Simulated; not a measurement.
# Co4N: the cost of one run

Program: an electronic-structure code. Level of theory: DFT PBE, scalar-relativistic, plane waves, PAW. These are calculated values, not measurements.

## 1. The structure to begin with

Symmetry: Pm-3m, No. 221, cubic system. Conventional cell: a = 3.722 Å, b = 3.722 Å, c = 3.722 Å, α = 90.00°, β = 90.00°, γ = 90.00°. Co (site symmetry 4/mmm) is surrounded by 2 N at 1.86 Å. Co (site symmetry m-3m) has 12 Co at 2.63 Å as nearest neighbours. N (site symmetry m-3m) is surrounded by 6 Co at 1.86 Å.

As a file:

```cif
data_structure
_symmetry_space_group_name_H-M 'Pm-3m'
_symmetry_Int_Tables_number 221
_cell_length_a 3.7222
_cell_length_b 3.7222
_cell_length_c 3.7222
_cell_angle_alpha 90.000
_cell_angle_beta 90.000
_cell_angle_gamma 90.000
_cell_volume 51.57
loop_
_atom_site_label
_atom_site_type_symbol
_atom_site_symmetry_multiplicity
_atom_site_Wyckoff_symbol
_atom_site_fract_x
_atom_site_fract_y
_atom_site_fract_z
_atom_site_occupancy
Co1 Co 3 d 0.50000 0.00000 0.00000 1
Co2 Co 1 b 0.50000 0.50000 0.50000 1
N1 N 1 a 0.00000 0.00000 0.00000 1
```

An earlier run at PBE left this cell at 10.314 Å³/atom and 0.00 GPa (10×10×10 mesh).

## 2. Ferrimagnetic, in the cell as typed

Contents of input.yaml:

```yaml
crystal:
  lattice:
    - [3.7221582346, 0.0, 0.0]
    - [0.0, 3.7221582346, 0.0]
    - [0.0, 0.0, 3.7221582346]
  atoms:
    - { symbol: Co, position: [0.5, 0.0, 0.0], spin: 1.5 }
    - { symbol: Co, position: [0.0, 0.5, 0.0], spin: 1.5 }
    - { symbol: Co, position: [0.0, 0.0, 0.5], spin: 1.5 }
    - { symbol: Co, position: [0.5, 0.5, 0.5], spin: -1.5 }
    - { symbol: "N", position: [0.0, 0.0, 0.0] }
basis:
  ecutwfc: 420
  ecutrho_ratio: 4
kpoints:
  mp_grid: { grid: [10, 10, 10] }
hamiltonian:
  xc: pbe
scf:
  occupations: { method: gaussian, width: 0.05 }
  lower_state_search: "off"
output:
  forces: true
  stress: true
  eigenvalues: true
  populations: true
magnetization:
  spin_polarized: true
```

Command:

```bash
dft run input.yaml --threads 2 --pin off --max-ram 5120MiB --backend cpu --events-out ev --progress --plain --runs-dir out
```

**Question.** How long does this run take on 2 threads of Intel Xeon Platinum 8488C (Sapphire Rapids), shared host, and how much memory does it need?

About 14 s, with a peak of 0.51 GiB.
